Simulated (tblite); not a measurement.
# One shape, several levels: CH3F2Sc (SMILES [CH3][Sc]([F])[F])

We compute a comparison of 3 runs (GFN1-xTB, GFN2-xTB, IPEA1-xTB) of CH3F2Sc. 

The calculation is run with tblite 0.8.0.

6 further runs of the same task are left out: 6 set aside as unsound or not needed.

## Step 1: The structure to begin with

CH3F2Sc: 7 atoms, total charge 0, spin state singlet. As SMILES, `[CH3][Sc]([F])[F]`. The C1–H5 distance was set to 1.432 Å, away from the relaxed value.

Bond lengths: C1–Sc2 2.268 Å, Sc2–F3 1.792 Å, Sc2–F4 1.792 Å, C1–H6 1.102 Å, C1–H7 1.103 Å. Angles: C1–Sc2–F3 125.5°, C1–Sc2–F4 125.8°, F3–Sc2–F4 108.7°, Sc2–C1–H6 114.3°, Sc2–C1–H7 114.2°, H6–C1–H7 103.7°. A long bond or contact: C1–H5 1.432 Å.

## Step 2: Energy and forces at GFN1-xTB (run 1)

The input, input.xyz:

```xyz
7

C     -0.113150     0.964014    -0.158071
Sc     0.795710    -1.052126     0.346319
F      2.259230    -1.313366     1.346449
F      0.169810    -2.646486    -0.181441
H     -1.500510     0.924220    -0.509780
H     -0.053830     1.705014     0.655699
H      0.363830     1.473824    -1.012161
```

The input, run.py:

```python
import json
import numpy as np
from ase.io import read
from tblite.ase import TBLite
from ase.units import Hartree
from ase.units import Debye

mol = read("input.xyz")
start = mol.get_positions()

mol.calc = TBLite(method="GFN1-xTB", accuracy=0.1, verbosity=0)
print(f"E: {mol.get_potential_energy() / Hartree:.6f} Eh")
print(f"Dipole: {np.linalg.norm(mol.get_dipole_moment()) / Debye:.4f} D")
print("Charges:", np.round(mol.get_charges(), 4))
print("Forces (eV/angstrom):")
for a, F in zip(mol, mol.get_forces()):
    print(f"{a.symbol:<2} {F[0]:11.6f} {F[1]:11.6f} {F[2]:11.6f}")
json.dump(dict(energy=mol.get_potential_energy(), forces=mol.get_forces().tolist(), dipole=mol.get_dipole_moment().tolist(), charges=mol.get_charges().tolist(),
               symbols=mol.get_chemical_symbols(), start=start.tolist(), final=mol.positions.tolist()), open("results.json", "w"))
```

On the command line:

```bash
$ python run.py
```

Standard output:

```text
E: -15.081338 Eh
Dipole: 3.8109 D
Charges: [-0.1774  0.7704 -0.3891 -0.3887  0.045   0.0695  0.0702]
Forces (eV/angstrom):
C    -3.096668   -0.725138   -0.695294
Sc   -0.584611    0.940857   -0.287954
F     0.001016    0.111424    0.016578
F    -0.072081    0.029769   -0.051423
H     4.207229    0.029125    1.090348
H    -0.229644   -0.193553   -0.043625
H    -0.225242   -0.192484   -0.028631
```

It took 1.4 s on 1 thread of Intel Xeon at 2.50GHz (Skylake/Cascade Lake), shared host.

## Step 3: Energy and gradient at GFN2-xTB (run 2)

The input, run.py:

```python
"""GFN2-xTB energy and gradient"""
import json
import numpy as np
from tblite.interface import Calculator
from tblite.interface import symbols_to_numbers

geometry = """
C     -0.113150     0.964014    -0.158071
Sc     0.795710    -1.052126     0.346319
F      2.259230    -1.313366     1.346449
F      0.169810    -2.646486    -0.181441
H     -1.500510     0.924220    -0.509780
H     -0.053830     1.705014     0.655699
H      0.363830     1.473824    -1.012161
"""
lines = [l.split() for l in geometry.strip().splitlines()]
symbols = [l[0] for l in lines]
numbers = np.array(symbols_to_numbers(symbols))
positions = np.array([l[1:4] for l in lines], float) / 0.52917721

tb = Calculator("GFN2-xTB", numbers, positions, charge=0, uhf=0)
tb.set("verbosity", 0)
tb.set("accuracy", 0.1)
sp = tb.singlepoint()

print(f"Total energy: {sp.get('energy') * 2625.4996:.8f} kJ/mol")
eps = np.atleast_2d(sp.get("orbital-energies")) * 27.211386
occ = np.atleast_2d(sp.get("orbital-occupations"))
filled = occ.sum(axis=0) if eps.shape[0] == 1 else occ[0]
homo = np.nonzero(filled > 0.5)[0].max()
print("  MO   occupation   energy/eV")
for i in range(max(0, homo - 4), min(eps.shape[1], homo + 5)):
    print(f"{i + 1:4d} {filled[i]:10.4f} {eps[0, i]:12.4f}")
mu = sp.get("dipole") * 2.541746
print(f"|mu|: {np.linalg.norm(mu):.4f} D, components " + " ".join(f"{c:.4f}" for c in mu))
q = sp.get("charges")
g = sp.get("gradient")
print("atom     charge      dE/dx        dE/dy        dE/dz   (Eh/bohr)")
for i, s in enumerate(symbols):
    print(f"{s:<2}{i + 1:<3} {q[i]:9.4f} {g[i, 0]:12.7f} {g[i, 1]:12.7f} {g[i, 2]:12.7f}")
print(f"gradient norm {np.linalg.norm(g):.6f} Eh/bohr")
out = {k: np.asarray(sp.get(k)).tolist() for k in ("energy", "gradient", "charges", "dipole", "orbital-energies", "orbital-occupations")}
out.update(symbols=symbols, positions=(positions * 0.529177210903).tolist())
json.dump(out, open("results.json", "w"))
```

On the command line:

```bash
$ python run.py
```

Standard output:

```text
Total energy: -37466.39916368 kJ/mol
  MO   occupation   energy/eV
   8     2.0000     -12.9406
   9     2.0000     -12.8406
  10     2.0000     -12.8225
  11     2.0000     -12.6774
  12     2.0000     -11.3292
  13     0.0000      -8.7363
  14     0.0000      -8.7299
  15     0.0000      -8.5571
  16     0.0000      -8.4981
|mu|: 3.4606 D, components -1.0538 3.2138 -0.7326
atom     charge      dE/dx        dE/dy        dE/dz   (Eh/bohr)
C 1     -0.2410    0.0515066    0.0033174    0.0123837
Sc2      0.9179    0.0057006   -0.0011612    0.0018130
F 3     -0.4499    0.0002068   -0.0006657    0.0000336
F 4     -0.4540   -0.0004208    0.0000643   -0.0000179
H 5      0.0353   -0.0707289   -0.0024294   -0.0179934
H 6      0.0958    0.0067025    0.0005962    0.0023219
H 7      0.0959    0.0070332    0.0002783    0.0014591
gradient norm 0.091048 Eh/bohr
```

Run time: 0.31 s. Hardware: 1 thread of Intel Xeon at 2.50GHz (Skylake/Cascade Lake), shared host.

## Step 4: Energy and gradient at IPEA1-xTB (run 3)

The input, xtb_job.py:

```python
"""IPEA1-xTB energy and gradient"""
import json
import numpy as np
from tblite.interface import Calculator

symbols = ["C", "Sc", "F", "F", "H", "H", "H"]
numbers = np.array([6, 21, 9, 9, 1, 1, 1])
positions = np.array([  # bohr
    [-0.213823, 1.821722, -0.298711],
    [1.503674, -1.988230, 0.654448],
    [4.269326, -2.481902, 2.544420],
    [0.320894, -5.001134, -0.342874],
    [-2.835553, 1.746523, -0.963345],
    [-0.101724, 3.222009, 1.239092],
    [0.687539, 2.785124, -1.912707],
])

calc = Calculator("IPEA1-xTB", numbers, positions, charge=0, uhf=0)
calc.set("verbosity", 0)
calc.set("accuracy", 0.1)
calc.add("spin-polarization", 1.0)
wfn = calc.singlepoint()

print(f"Energy: {wfn.get('energy'):.8f} Eh")
eps = np.atleast_2d(wfn.get("orbital-energies")) * 27.211386
occ = np.atleast_2d(wfn.get("orbital-occupations"))
filled = occ.sum(axis=0) if eps.shape[0] == 1 else occ[0]
homo = np.nonzero(filled > 0.5)[0].max()
print("  MO   occupation   energy/eV")
for i in range(max(0, homo - 4), min(eps.shape[1], homo + 5)):
    print(f"{i + 1:4d} {filled[i]:10.4f} {eps[0, i]:12.4f}")
mu = wfn.get("dipole") * 2.541746
print(f"Dipole moment: {np.linalg.norm(mu):.4f} D, components " + " ".join(f"{c:.4f}" for c in mu))
q = wfn.get("charges")
g = wfn.get("gradient")
print("atom     charge      dE/dx        dE/dy        dE/dz   (Eh/bohr)")
for i, s in enumerate(symbols):
    print(f"{s:<2}{i + 1:<3} {q[i]:9.4f} {g[i, 0]:12.7f} {g[i, 1]:12.7f} {g[i, 2]:12.7f}")
print(f"gradient norm {np.linalg.norm(g):.6f} Eh/bohr")
out = {k: np.asarray(wfn.get(k)).tolist() for k in ("energy", "gradient", "charges", "dipole", "orbital-energies", "orbital-occupations")}
out.update(symbols=symbols, positions=(positions * 0.529177210903).tolist())
json.dump(out, open("results.json", "w"))
```

On the command line:

```bash
$ python xtb_job.py
```

Standard output:

```text
Energy: -15.94327484 Eh
  MO   occupation   energy/eV
   8     1.0000     -14.9561
   9     1.0000     -14.8180
  10     1.0000     -14.7610
  11     1.0000     -14.2484
  12     1.0000     -12.0392
  13     0.0000      -9.3118
  14     0.0000      -7.9782
  15     0.0000      -7.4575
  16     0.0000      -6.9455
Dipole moment: 3.1584 D, components -0.7994 2.9847 -0.6544
atom     charge      dE/dx        dE/dy        dE/dz   (Eh/bohr)
C 1     -0.1262    0.0786170    0.0362730    0.0132389
Sc2      0.5098    0.0031301    0.0043174    0.0008597
F 3     -0.2718    0.0043069   -0.0096038    0.0019525
F 4     -0.2708    0.0040659   -0.0073000    0.0024732
H 5      0.0358   -0.0995447   -0.0038010   -0.0247950
H 6      0.0600    0.0066241   -0.0110995   -0.0059114
H 7      0.0632    0.0028008   -0.0087860    0.0121821
gradient norm 0.137351 Eh/bohr
```

Wall time 0.33 s (1 thread of Intel Xeon at 2.50GHz (Skylake/Cascade Lake), shared host).

## Step 5: The series

| run | level | spin polarization | energy (Eh) | dipole moment (D) | largest force (eV/Å) | wall time |
| --- | --- | --- | --- | --- | --- | --- |
| 1 | GFN1-xTB | – | -15.081337 | 3.81 | 4.346 | 1.4 s |
| 2 | GFN2-xTB | – | -14.270198 | 3.46 | 3.755 | 0.31 s |
| 3 | IPEA1-xTB | 1 | -15.943275 | 3.16 | 5.279 | 0.33 s |

## Step 6: Outcome

```
                       quantity         value
            run 3: total energy  -15.94327 Eh
           run 3: dipole moment        3.16 D
             run 3: HOMO energy     -12.04 eV
             run 3: LUMO energy      -9.31 eV
           run 3: HOMO–LUMO gap       2.73 eV
run 3: largest force on an atom    5.279 eV/Å
```

In words: The dipole moment (its size) runs from 3.16 D (IPEA1-xTB) to 3.81 D (GFN1-xTB). Force-field and semi-empirical energies have zeros of their own, so their totals don't compare. All runs together took 2.1 s, the longest 1.4 s.
